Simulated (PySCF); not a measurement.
# RbSi⁺: changing the method, part 2 of 3

PySCF 2.14.0; each run moves one setting of the base script, with the edits that it forces. Earlier steps stand in the parts before.

## (6) NEVPT2

Variant 4 changes step after the SCF: mp2 → nevpt2; active space: none → 10 electrons in 8 orbitals.

File input.py:

```python
from pyscf import gto, scf, mcscf, mrpt

mol = gto.M(
    atom='Rb 0 0 0; Si 0 0 3.111',
    basis='def2-svpd',
    ecp={'Rb': 'def2-svpd'},
    charge=1,
    spin=0,
    symmetry=True,
    verbose=4,
)
mf = scf.RHF(mol)
mf.kernel()
mc = mcscf.CASSCF(mf, 8, 10)
mc.kernel()
mc.analyze()
mrpt.NEVPT(mc).kernel()
mf.dip_moment()
print('orbital energies (hartree):', mf.mo_energy[..., max(0, mol.nelec[1]-3):mol.nelec[0]+3].round(4))
```

The run is started by

```
> OMP_NUM_THREADS=1 python input.py
```

Log:

```text
[lines on the frontier levels of each cycle are left out]
[... 48 set-up lines left out, the same as in an earlier log ...]
init E= -309.434112598296
cycle= 1 E= -312.219116184958  delta_E= -2.79  |g|= 0.447  |ddm|= 2.13
cycle= 2 E= -312.342735983221  delta_E= -0.124  |g|= 0.115  |ddm|= 1.68
cycle= 3 E= -312.351159317396  delta_E= -0.00842  |g|= 0.0318  |ddm|= 0.477
cycle= 4 E= -312.352727575201  delta_E= -0.00157  |g|= 0.00933  |ddm|= 0.19
cycle= 5 E= -312.35291316293  delta_E= -0.000186  |g|= 0.0018  |ddm|= 0.0752
cycle= 6 E= -312.352920149014  delta_E= -6.99e-06  |g|= 0.000447  |ddm|= 0.0132
cycle= 7 E= -312.352920535133  delta_E= -3.86e-07  |g|= 9.38e-05  |ddm|= 0.0038
cycle= 8 E= -312.352920548812  delta_E= -1.37e-08  |g|= 1.36e-05  |ddm|= 0.000962
cycle= 9 E= -312.352920549037  delta_E= -2.26e-10  |g|= 1.63e-06  |ddm|= 0.000149
Extra cycle  E= -312.35292054904  delta_E= -2.9e-12  |g|= 5.42e-07  |ddm|= 8.88e-06
converged SCF energy = -312.35292054904

******** <class 'pyscf.mcscf.mc1step_symm.SymAdaptedCASSCF'> ********
CAS (5e+5e, 8o), ncore = 6, nvir = 37
max_cycle_macro = 50
max_cycle_micro = 4
conv_tol = 1e-07
conv_tol_grad = None
orbital rotation max_stepsize = 0.02
orbital rotation threshold for CI restart = 0.01
augmented hessian ah_max_cycle = 30
augmented hessian ah_conv_tol = 1e-12
augmented hessian ah_linear dependence = 1e-14
augmented hessian ah_level shift = 1e-08
augmented hessian ah_start_tol = 2.5
augmented hessian ah_start_cycle = 3
augmented hessian ah_grad_trust_region = 3
kf_trust_region = 3
kf_interval = 4
ci_response_space = 4
ci_grad_trust_region = 3
with_dep4 0
natorb = False
canonicalization = True
sorting_mo_energy = False
ao2mo_level = 2
internal_rotation = False
******** <class 'pyscf.fci.direct_spin1_symm.FCISolver'> ********
max. cycles = 50
conv_tol = 1e-08
davidson only = False
linear dependence = 1e-12
level shift = 0.001
max iter space = 12
nroots = 1
pspace_size = 400
spin = None
CI wfn symmetry = None
Symmetries of active orbitals: A1 E1x E1y A1 A1 E1x E1y A1
Active space CI wfn symmetry = A1
CASCI E = -312.366664265813  S^2 = 0.0000000
Set conv_tol_grad to 0.000316228
macro iter   1 ( 21 JK    4 micro), CASSCF E = -312.380966688607  dE = -1.43024228e-02  S^2 = 0.0000000
               |grad[o]|=0.023  |grad[c]|=0.021  |ddm|=0.191  |maxRot[o]|=0.245
macro iter   2 ( 21 JK    4 micro), CASSCF E = -312.384346361102  dE = -3.37967250e-03  S^2 = 0.0000000
               |grad[o]|=0.0103  |grad[c]|=0.0102  |ddm|=0.0132  |maxRot[o]|=0.307
macro iter   3 ( 12 JK    3 micro), CASSCF E = -312.386658442301  dE = -2.31208120e-03  S^2 = 0.0000000
               |grad[o]|=0.0105  |grad[c]|=0.0061  |ddm|=0.0209  |maxRot[o]|=0.132
macro iter   4 (  7 JK    2 micro), CASSCF E = -312.388199746774  dE = -1.54130447e-03  S^2 = 0.0000000
               |grad[o]|=0.00914  |grad[c]|=0.005  |ddm|=0.0236  |maxRot[o]|=0.0615
macro iter   5 (  7 JK    2 micro), CASSCF E = -312.389785993549  dE = -1.58624678e-03  S^2 = 0.0000000
               |grad[o]|=0.00946  |grad[c]|=0.00817  |ddm|=0.0232  |maxRot[o]|=0.0655
macro iter   6 (  7 JK    2 micro), CASSCF E = -312.391121960804  dE = -1.33596725e-03  S^2 = 0.0000000
               |grad[o]|=0.00957  |grad[c]|=0.0147  |ddm|=0.0151  |maxRot[o]|=0.0691
macro iter   7 (  7 JK    2 micro), CASSCF E = -312.391985645020  dE = -8.63684216e-04  S^2 = 0.0000000
               |grad[o]|=0.00856  |grad[c]|=0.0235  |ddm|=0.00867  |maxRot[o]|=0.0699
macro iter   8 (  7 JK    2 micro), CASSCF E = -312.392475623114  dE = -4.89978095e-04  S^2 = 0.0000000
               |grad[o]|=0.00719  |grad[c]|=0.0332  |ddm|=0.00577  |maxRot[o]|=0.0699
macro iter   9 (  7 JK    2 micro), CASSCF E = -312.392783844563  dE = -3.08221448e-04  S^2 = 0.0000000
               |grad[o]|=0.0061  |grad[c]|=0.0454  |ddm|=0.00535  |maxRot[o]|=0.0699
macro iter  10 (  7 JK    2 micro), CASSCF E = -312.393009025993  dE = -2.25181430e-04  S^2 = 0.0000000
               |grad[o]|=0.0053  |grad[c]|=0.0584  |ddm|=0.00549  |maxRot[o]|=0.0699
[... 24 lines of further cycles left out ...]
macro iter  23 (  7 JK    2 micro), CASSCF E = -312.394374123628  dE = -4.49056573e-05  S^2 = 0.0000000
               |grad[o]|=0.00129  |grad[c]|=0.0219  |ddm|=0.000799  |maxRot[o]|=0.0699
macro iter  24 (  7 JK    2 micro), CASSCF E = -312.394409450543  dE = -3.53269158e-05  S^2 = 0.0000000
               |grad[o]|=0.0011  |grad[c]|=0.0127  |ddm|=0.00063  |maxRot[o]|=0.0699
macro iter  25 (  7 JK    2 micro), CASSCF E = -312.394435405698  dE = -2.59551550e-05  S^2 = 0.0000000
               |grad[o]|=0.0009  |grad[c]|=0.00535  |ddm|=0.000635  |maxRot[o]|=0.0699
macro iter  26 (  7 JK    2 micro), CASSCF E = -312.394452154785  dE = -1.67490870e-05  S^2 = 0.0000000
               |grad[o]|=0.000686  |grad[c]|=0.00101  |ddm|=0.000673  |maxRot[o]|=0.0699
macro iter  27 (  6 JK    2 micro), CASSCF E = -312.394458585771  dE = -6.43098559e-06  S^2 = 0.0000000
               |grad[o]|=0.000443  |grad[c]|=0.00148  |ddm|=0.000635  |maxRot[o]|= 0.05
macro iter  28 ( 10 JK    3 micro), CASSCF E = -312.394455611604  dE =  2.97416710e-06  S^2 = 0.0000000
               |grad[o]|=0.000226  |grad[c]|=0.00173  |ddm|=0.000433  |maxRot[o]|=0.0505
macro iter  29 (  6 JK    1 micro), CASSCF E = -312.394458097398  dE = -2.48579425e-06  S^2 = 0.0000000
               |grad[o]|=0.000103  |grad[c]|=0.000308  |ddm|=2.19e-05  |maxRot[o]|=0.024
macro iter  30 (  5 JK    1 micro), CASSCF E = -312.394459842018  dE = -1.74461968e-06  S^2 = 0.0000000
               |grad[o]|=7.33e-05  |grad[c]|=0.000768  |ddm|=3.06e-05  |maxRot[o]|=0.0329
macro iter  31 (  3 JK    1 micro), CASSCF E = -312.394460003100  dE = -1.61081630e-07  S^2 = 0.0000000
               |grad[o]|=3.03e-05  |grad[c]|=0.000152  |ddm|=2.18e-05  |maxRot[o]|=0.013
macro iter  32 (  1 JK    1 micro), CASSCF E = -312.394460003311  dE = -2.11798579e-10  S^2 = 0.0000000
               |grad[o]|=9.95e-06  |grad[c]|=2.79e-05  |ddm|=    0  |maxRot[o]|=    0
1-step CASSCF converged in  32 macro (246 JK  66 micro) steps
CASSCF canonicalization
Density matrix diagonal elements [1.99975291 1.99990103 1.99990103 1.94052272 1.92026661 0.0640084
 0.0640084  0.01163889]
CASSCF energy = -312.394460003311
CASCI E = -312.394460003311  E(CI) = -68.1164472826841  S^2 = 0.0000000
Natural occ [1.99992928 1.99990113 1.99990113 1.98706055 1.87366987 0.0640083
 0.0640083  0.01152143]
Natural orbital (expansion on meta-Lowdin AOs) in CAS space
               #1        #2        #3        #4        #5
0 Rb 4s          0.00180   0.00000  -0.00000   0.00191  -0.00251
0 Rb 5s         -0.00154   0.00000  -0.00000  -0.25355   0.02109
0 Rb 6s         -0.00082   0.00000  -0.00000   0.03905  -0.02184
0 Rb 7s         -0.00027  -0.00000   0.00000  -0.01551   0.00553
0 Rb 8s          0.00015  -0.00000   0.00000  -0.03675   0.02239
0 Rb 4px         0.00746   0.00000   0.00000  -0.08074   0.00679
0 Rb 4py         0.00000   0.01528  -0.00000  -0.00000   0.00000
0 Rb 4pz         0.00000   0.00000   0.01528  -0.00000  -0.00000
0 Rb 5px        -0.00013  -0.00000   0.00000   0.01794  -0.01415
0 Rb 5py        -0.00000   0.00561   0.00000   0.00000  -0.00000
0 Rb 5pz        -0.00000  -0.00000   0.00561   0.00000  -0.00000
0 Rb 6px        -0.00017  -0.00000   0.00000  -0.00829   0.00285
0 Rb 6py         0.00000   0.00112  -0.00000  -0.00000   0.00000
0 Rb 6pz        -0.00000  -0.00000  -0.00112   0.00000  -0.00000
0 Rb 7px         0.00073   0.00000  -0.00000   0.00233  -0.00592
0 Rb 7py        -0.00000  -0.00683   0.00000   0.00000  -0.00000
0 Rb 7pz         0.00000   0.00000   0.00683  -0.00000   0.00000
0 Rb 4dxy        0.00000   0.00000  -0.00080  -0.00000   0.00000
0 Rb 4dyz        0.00026   0.00000  -0.00000   0.03633  -0.01891
0 Rb 4dz^2       0.00000  -0.00080  -0.00000  -0.00000   0.00000
0 Rb 4dxz       -0.00000   0.00000  -0.00000  -0.00000   0.00000
0 Rb 4dx2-y2     0.00000  -0.00000   0.00000  -0.00000   0.00000
0 Rb 5dxy       -0.00000  -0.00000   0.00133   0.00000  -0.00000
0 Rb 5dyz        0.00006   0.00000  -0.00000  -0.04793   0.02208
0 Rb 5dz^2      -0.00000   0.00133   0.00000   0.00000  -0.00000
0 Rb 5dxz        0.00000  -0.00000   0.00000   0.00000   0.00000
0 Rb 5dx2-y2     0.00000  -0.00000   0.00000   0.00000  -0.00000
1 Si 1s          0.00593  -0.00000  -0.00000  -0.00047  -0.00018
1 Si 2s          0.40580  -0.00000   0.00000  -0.01637  -0.01624
1 Si 3s          0.00541  -0.00000  -0.00000   0.68756   0.70369
1 Si 4s         -0.00258  -0.00000   0.00000  -0.01135   0.00520
1 Si 5s         -0.00051   0.00000  -0.00000  -0.02264   0.00336
1 Si 2px         0.00000  -0.99983  -0.00000   0.00000  -0.00000
1 Si 2py        -0.00000  -0.00000  -0.99983   0.00000  -0.00000
1 Si 2pz         0.91388  -0.00000   0.00000   0.00063   0.00597
1 Si 3px         0.00000  -0.00205  -0.00000  -0.00000   0.00000
1 Si 3py         0.00000   0.00000  -0.00205  -0.00000  -0.00000
1 Si 3pz        -0.00375   0.00000   0.00000  -0.66711   0.70697
1 Si 4px        -0.00000   0.00281   0.00000   0.00000  -0.00000
1 Si 4py        -0.00000   0.00000   0.00281   0.00000  -0.00000
1 Si 4pz        -0.00045   0.00000   0.00000  -0.02353   0.01649
1 Si 3dxy       -0.00000   0.00000   0.00000   0.00000  -0.00000
1 Si 3dyz        0.00000   0.00000  -0.00092  -0.00000   0.00000
1 Si 3dz^2       0.00046  -0.00000   0.00000   0.05193  -0.04227
1 Si 3dxz        0.00000  -0.00092  -0.00000  -0.00000   0.00000
1 Si 3dx2-y2    -0.00000  -0.00000   0.00000   0.00000   0.00000
1 Si 4dxy       -0.00000  -0.00000  -0.00000   0.00000  -0.00000
1 Si 4dyz        0.00000   0.00000  -0.00183  -0.00000   0.00000
1 Si 4dz^2       0.00088  -0.00000   0.00000   0.01145  -0.00489
1 Si 4dxz        0.00000  -0.00183  -0.00000  -0.00000   0.00000
1 Si 4dx2-y2     0.00000   0.00000  -0.00000  -0.00000  -0.00000
               #6        #7        #8
[... 135 lines left out ...]
pop of  0 Rb 7pz          0.31612
pop of  0 Rb 4dxy         0.00010
pop of  0 Rb 4dyz         0.00400
pop of  0 Rb 4dz^2        0.00010
pop of  0 Rb 4dxz         0.00000
pop of  0 Rb 4dx2-y2      0.00000
pop of  0 Rb 5dxy         0.00024
pop of  0 Rb 5dyz         0.00751
pop of  0 Rb 5dz^2        0.00024
pop of  0 Rb 5dxz         0.00000
pop of  0 Rb 5dx2-y2      0.00000
pop of  1 Si 1s           2.00000
pop of  1 Si 2s           1.99993
pop of  1 Si 3s           1.87547
pop of  1 Si 4s           0.00832
pop of  1 Si 5s           0.00197
pop of  1 Si 2px          1.99987
pop of  1 Si 2py          1.99987
pop of  1 Si 2pz          1.99993
pop of  1 Si 3px          0.05767
pop of  1 Si 3py          0.05767
pop of  1 Si 3pz          1.83071
pop of  1 Si 4px          0.00265
pop of  1 Si 4py          0.00265
pop of  1 Si 4pz          0.01156
pop of  1 Si 3dxy         0.00000
pop of  1 Si 3dyz         0.01357
pop of  1 Si 3dz^2        0.01524
pop of  1 Si 3dxz         0.01357
pop of  1 Si 3dx2-y2      0.00000
pop of  1 Si 4dxy         0.00000
pop of  1 Si 4dyz         0.01436
pop of  1 Si 4dz^2        0.00307
pop of  1 Si 4dxz         0.01436
pop of  1 Si 4dx2-y2      0.00000
 ** Mulliken atomic charges  **
charge of    0Rb =      0.92244
charge of    1Si =      0.07756
Mulliken spin population analysis on meta-Lowdin AOs:
 ** Mulliken pop on meta-lowdin orthogonal AOs  **
 ** Mulliken pop  **
pop of  0 Rb 4s          -0.00000
pop of  0 Rb 5s           0.00000
pop of  0 Rb 6s           0.00000
pop of  0 Rb 7s          -0.00000
pop of  0 Rb 8s           0.00000
pop of  0 Rb 4px          0.00000
pop of  0 Rb 4py         -0.00000
pop of  0 Rb 4pz         -0.00000
pop of  0 Rb 5px          0.00000
pop of  0 Rb 5py         -0.00000
pop of  0 Rb 5pz         -0.00000
pop of  0 Rb 6px          0.00000
pop of  0 Rb 6py         -0.00000
pop of  0 Rb 6pz         -0.00000
pop of  0 Rb 7px          0.00000
pop of  0 Rb 7py         -0.00000
pop of  0 Rb 7pz         -0.00000
pop of  0 Rb 4dxy         0.00000
pop of  0 Rb 4dyz         0.00000
pop of  0 Rb 4dz^2        0.00000
pop of  0 Rb 4dxz        -0.00000
pop of  0 Rb 4dx2-y2     -0.00000
pop of  0 Rb 5dxy        -0.00000
pop of  0 Rb 5dyz         0.00000
pop of  0 Rb 5dz^2       -0.00000
pop of  0 Rb 5dxz        -0.00000
pop of  0 Rb 5dx2-y2     -0.00000
pop of  1 Si 1s          -0.00000
pop of  1 Si 2s          -0.00000
pop of  1 Si 3s          -0.00000
pop of  1 Si 4s           0.00000
pop of  1 Si 5s           0.00000
pop of  1 Si 2px         -0.00000
pop of  1 Si 2py          0.00000
pop of  1 Si 2pz          0.00000
pop of  1 Si 3px         -0.00000
pop of  1 Si 3py         -0.00000
pop of  1 Si 3pz          0.00000
pop of  1 Si 4px          0.00000
pop of  1 Si 4py         -0.00000
pop of  1 Si 4pz         -0.00000
pop of  1 Si 3dxy        -0.00000
pop of  1 Si 3dyz        -0.00000
pop of  1 Si 3dz^2        0.00000
pop of  1 Si 3dxz        -0.00000
pop of  1 Si 3dx2-y2      0.00000
pop of  1 Si 4dxy        -0.00000
pop of  1 Si 4dyz        -0.00000
pop of  1 Si 4dz^2        0.00000
pop of  1 Si 4dxz         0.00000
pop of  1 Si 4dx2-y2     -0.00000
 ** Mulliken atomic charges  **
charge of    0Rb =      9.00000
charge of    1Si =     14.00000
spop of 0 Rb 4s        -0.00000
spop of 0 Rb 5s         0.00000
spop of 0 Rb 6s         0.00000
spop of 0 Rb 7s        -0.00000
spop of 0 Rb 8s         0.00000
spop of 0 Rb 4px        0.00000
spop of 0 Rb 4py       -0.00000
spop of 0 Rb 4pz       -0.00000
spop of 0 Rb 5px        0.00000
spop of 0 Rb 5py       -0.00000
spop of 0 Rb 5pz       -0.00000
spop of 0 Rb 6px        0.00000
spop of 0 Rb 6py       -0.00000
spop of 0 Rb 6pz       -0.00000
spop of 0 Rb 7px        0.00000
spop of 0 Rb 7py       -0.00000
spop of 0 Rb 7pz       -0.00000
spop of 0 Rb 4dxy       0.00000
spop of 0 Rb 4dyz       0.00000
spop of 0 Rb 4dz^2      0.00000
spop of 0 Rb 4dxz      -0.00000
spop of 0 Rb 4dx2-y2   -0.00000
spop of 0 Rb 5dxy      -0.00000
spop of 0 Rb 5dyz       0.00000
spop of 0 Rb 5dz^2     -0.00000
spop of 0 Rb 5dxz      -0.00000
spop of 0 Rb 5dx2-y2   -0.00000
spop of 1 Si 1s        -0.00000
spop of 1 Si 2s        -0.00000
spop of 1 Si 3s        -0.00000
spop of 1 Si 4s         0.00000
spop of 1 Si 5s         0.00000
spop of 1 Si 2px       -0.00000
spop of 1 Si 2py        0.00000
spop of 1 Si 2pz        0.00000
spop of 1 Si 3px       -0.00000
spop of 1 Si 3py       -0.00000
spop of 1 Si 3pz        0.00000
spop of 1 Si 4px        0.00000
spop of 1 Si 4py       -0.00000
spop of 1 Si 4pz       -0.00000
spop of 1 Si 3dxy      -0.00000
spop of 1 Si 3dyz      -0.00000
spop of 1 Si 3dz^2      0.00000
spop of 1 Si 3dxz      -0.00000
spop of 1 Si 3dx2-y2    0.00000
spop of 1 Si 4dxy      -0.00000
spop of 1 Si 4dyz      -0.00000
spop of 1 Si 4dz^2      0.00000
spop of 1 Si 4dxz       0.00000
spop of 1 Si 4dx2-y2   -0.00000
Mulliken atomic spins:
spin of  0Rb =      0.00000
spin of  1Si =      0.00000

******** <class 'pyscf.mrpt.nevpt2.NEVPT'> ********
NEVPT2 (5e+5e, 8o), ncore = 6, nvir = 37
root = 0
Natural occ [1.99992928 1.99990113 1.99990113 1.98706055 1.87366987 0.0640083
 0.0640083  0.01152143]
Natural orbital (expansion on meta-Lowdin AOs) in CAS space
               #1        #2        #3        #4        #5
0 Rb 4s          0.00180   0.00000  -0.00000   0.00191  -0.00251
0 Rb 5s         -0.00154   0.00000  -0.00000  -0.25355   0.02109
0 Rb 6s         -0.00082   0.00000  -0.00000   0.03905  -0.02184
0 Rb 7s         -0.00027  -0.00000   0.00000  -0.01551   0.00553
0 Rb 8s          0.00015  -0.00000   0.00000  -0.03675   0.02239
0 Rb 4px         0.00746   0.00000   0.00000  -0.08074   0.00679
0 Rb 4py         0.00000   0.01528  -0.00000  -0.00000   0.00000
0 Rb 4pz         0.00000   0.00000   0.01528  -0.00000  -0.00000
0 Rb 5px        -0.00013  -0.00000   0.00000   0.01794  -0.01415
0 Rb 5py        -0.00000   0.00561   0.00000   0.00000  -0.00000
0 Rb 5pz        -0.00000  -0.00000   0.00561   0.00000  -0.00000
0 Rb 6px        -0.00017  -0.00000   0.00000  -0.00829   0.00285
0 Rb 6py         0.00000   0.00112  -0.00000  -0.00000   0.00000
0 Rb 6pz        -0.00000  -0.00000  -0.00112   0.00000  -0.00000
0 Rb 7px         0.00073   0.00000  -0.00000   0.00233  -0.00592
0 Rb 7py        -0.00000  -0.00683   0.00000   0.00000  -0.00000
0 Rb 7pz         0.00000   0.00000   0.00683  -0.00000   0.00000
0 Rb 4dxy        0.00000   0.00000  -0.00080  -0.00000   0.00000
0 Rb 4dyz        0.00026   0.00000  -0.00000   0.03633  -0.01891
0 Rb 4dz^2       0.00000  -0.00080  -0.00000  -0.00000   0.00000
0 Rb 4dxz       -0.00000   0.00000  -0.00000  -0.00000   0.00000
0 Rb 4dx2-y2     0.00000  -0.00000   0.00000  -0.00000   0.00000
0 Rb 5dxy       -0.00000  -0.00000   0.00133   0.00000  -0.00000
0 Rb 5dyz        0.00006   0.00000  -0.00000  -0.04793   0.02208
0 Rb 5dz^2      -0.00000   0.00133   0.00000   0.00000  -0.00000
0 Rb 5dxz        0.00000  -0.00000   0.00000   0.00000   0.00000
0 Rb 5dx2-y2     0.00000  -0.00000   0.00000   0.00000  -0.00000
1 Si 1s          0.00593  -0.00000  -0.00000  -0.00047  -0.00018
1 Si 2s          0.40580  -0.00000   0.00000  -0.01637  -0.01624
1 Si 3s          0.00541  -0.00000  -0.00000   0.68756   0.70369
1 Si 4s         -0.00258  -0.00000   0.00000  -0.01135   0.00520
1 Si 5s         -0.00051   0.00000  -0.00000  -0.02264   0.00336
1 Si 2px         0.00000  -0.99983  -0.00000   0.00000  -0.00000
1 Si 2py        -0.00000  -0.00000  -0.99983   0.00000  -0.00000
1 Si 2pz         0.91388  -0.00000   0.00000   0.00063   0.00597
1 Si 3px         0.00000  -0.00205  -0.00000  -0.00000   0.00000
1 Si 3py         0.00000   0.00000  -0.00205  -0.00000  -0.00000
1 Si 3pz        -0.00375   0.00000   0.00000  -0.66711   0.70697
1 Si 4px        -0.00000   0.00281   0.00000   0.00000  -0.00000
1 Si 4py        -0.00000   0.00000   0.00281   0.00000  -0.00000
1 Si 4pz        -0.00045   0.00000   0.00000  -0.02353   0.01649
1 Si 3dxy       -0.00000   0.00000   0.00000   0.00000  -0.00000
1 Si 3dyz        0.00000   0.00000  -0.00092  -0.00000   0.00000
1 Si 3dz^2       0.00046  -0.00000   0.00000   0.05193  -0.04227
1 Si 3dxz        0.00000  -0.00092  -0.00000  -0.00000   0.00000
1 Si 3dx2-y2    -0.00000  -0.00000   0.00000   0.00000   0.00000
1 Si 4dxy       -0.00000  -0.00000  -0.00000   0.00000  -0.00000
1 Si 4dyz        0.00000   0.00000  -0.00183  -0.00000   0.00000
1 Si 4dz^2       0.00088  -0.00000   0.00000   0.01145  -0.00489
1 Si 4dxz        0.00000  -0.00183  -0.00000  -0.00000   0.00000
1 Si 4dx2-y2     0.00000   0.00000  -0.00000  -0.00000  -0.00000
               #6        #7        #8
0 Rb 4s         -0.00000   0.00000   0.00536
0 Rb 5s          0.00000   0.00000  -0.42190
0 Rb 6s         -0.00000   0.00000   0.11554
0 Rb 7s         -0.00000  -0.00000   0.01639
0 Rb 8s         -0.00000  -0.00000  -0.06598
0 Rb 4px        -0.00000  -0.00000  -0.02139
0 Rb 4py        -0.00453  -0.00000  -0.00000
0 Rb 4pz        -0.00000  -0.00453  -0.00000
0 Rb 5px         0.00000   0.00000   0.00137
0 Rb 5py        -0.01717   0.00000   0.00000
0 Rb 5pz        -0.00000  -0.01717  -0.00000
0 Rb 6px         0.00000   0.00000   0.04715
0 Rb 6py        -0.04031   0.00000  -0.00000
0 Rb 6pz        -0.00000   0.04031   0.00000
0 Rb 7px         0.00000  -0.00000   0.18525
0 Rb 7py         0.01989   0.00000   0.00000
0 Rb 7pz         0.00000  -0.01989  -0.00000
0 Rb 4dxy       -0.00000   0.00404  -0.00000
0 Rb 4dyz       -0.00000  -0.00000   0.03651
0 Rb 4dz^2       0.00404   0.00000  -0.00000
0 Rb 4dxz        0.00000  -0.00000  -0.00000
0 Rb 4dx2-y2     0.00000   0.00000   0.00000
0 Rb 5dxy       -0.00000   0.03850   0.00000
0 Rb 5dyz       -0.00000  -0.00000  -0.09845
0 Rb 5dz^2       0.03850  -0.00000   0.00000
0 Rb 5dxz       -0.00000   0.00000  -0.00000
0 Rb 5dx2-y2    -0.00000  -0.00000  -0.00000
1 Si 1s         -0.00000   0.00000  -0.00033
1 Si 2s         -0.00000  -0.00000  -0.00174
1 Si 3s          0.00000  -0.00000  -0.08415
1 Si 4s          0.00000   0.00000  -0.31466
1 Si 5s         -0.00000  -0.00000  -0.23468
1 Si 2px        -0.00288  -0.00000   0.00000
1 Si 2py        -0.00000  -0.00288  -0.00000
1 Si 2pz        -0.00000  -0.00000  -0.00015
1 Si 3px         0.91513  -0.00000  -0.00000
1 Si 3py        -0.00000   0.91513  -0.00000
1 Si 3pz        -0.00000   0.00000   0.10360
1 Si 4px        -0.14271   0.00000   0.00000
1 Si 4py         0.00000  -0.14271   0.00000
1 Si 4pz        -0.00000   0.00000  -0.63967
1 Si 3dxy       -0.00000  -0.00000  -0.00000
1 Si 3dyz        0.00000   0.37149  -0.00000
1 Si 3dz^2       0.00000   0.00000  -0.38969
1 Si 3dxz        0.37149   0.00000   0.00000
1 Si 3dx2-y2     0.00000  -0.00000   0.00000
1 Si 4dxy        0.00000   0.00000  -0.00000
1 Si 4dyz        0.00000  -0.01788  -0.00000
1 Si 4dz^2       0.00000   0.00000   0.15178
1 Si 4dxz       -0.01788   0.00000  -0.00000
1 Si 4dx2-y2     0.00000  -0.00000   0.00000
<CAS-nat-orb|mo-hf>  7      2        0.40861033
<CAS-nat-orb|mo-hf>  7      5        0.91266090
<CAS-nat-orb|mo-hf>  8      3       -0.99984027
<CAS-nat-orb|mo-hf>  9      4       -0.99984027
<CAS-nat-orb|mo-hf>  10     10       0.76267531
<CAS-nat-orb|mo-hf>  10     11      -0.63955493
<CAS-nat-orb|mo-hf>  11     10       0.64061248
<CAS-nat-orb|mo-hf>  11     11       0.76717103
<CAS-nat-orb|mo-hf>  12     12       0.78968595
<CAS-nat-orb|mo-hf>  13     13       0.78968595
<CAS-nat-orb|mo-hf>  14     40       0.47574676
<CAS-nat-orb|mo-hf>  14     44       0.53881731
Sr    (-1)',   E = -0.00853109371838
Si    (+1)',   E = -0.00003915939214
Sijrs (0)  ,   E = -0.04554002030672
Sijr  (+1) ,   E = -0.00059325929039
Srsi  (-1) ,   E = -0.00503545661633
Srs   (-2) ,   E = -0.01337014291512
Sij   (+2) ,   E = -0.00000854985298
Sir   (0)' ,   E = -0.00121787267297
Nevpt2 Energy = -0.074335554765041

WARN: System has nonzero charge 1; the dipole moment is origin-dependent.
Location of origin: [0. 0. 0.]

Dipole moment(X, Y, Z, Debye):  0.00000,  0.00000,  1.90001
orbital energies (hartree): [-0.971  -0.7081 -0.4097 -0.1583 -0.1583 -0.1154]
```

Wall time 12 s (1 thread of Arm Neoverse V1, shared host).

Result: E(SCF) = -312.352921 Eh (no change), 9 cycles, E(CAS) − E(SCF) = -0.04154 Eh, NEVPT2 = -0.07434 Eh.

Natural occupations of the active orbitals: 2.00, 2.00, 2.00, 1.99, 1.87, 0.06, 0.06, 0.01. 1 lie more than 0.1 from a whole number, so several configurations matter.

(Continued in part 3 of 3.)
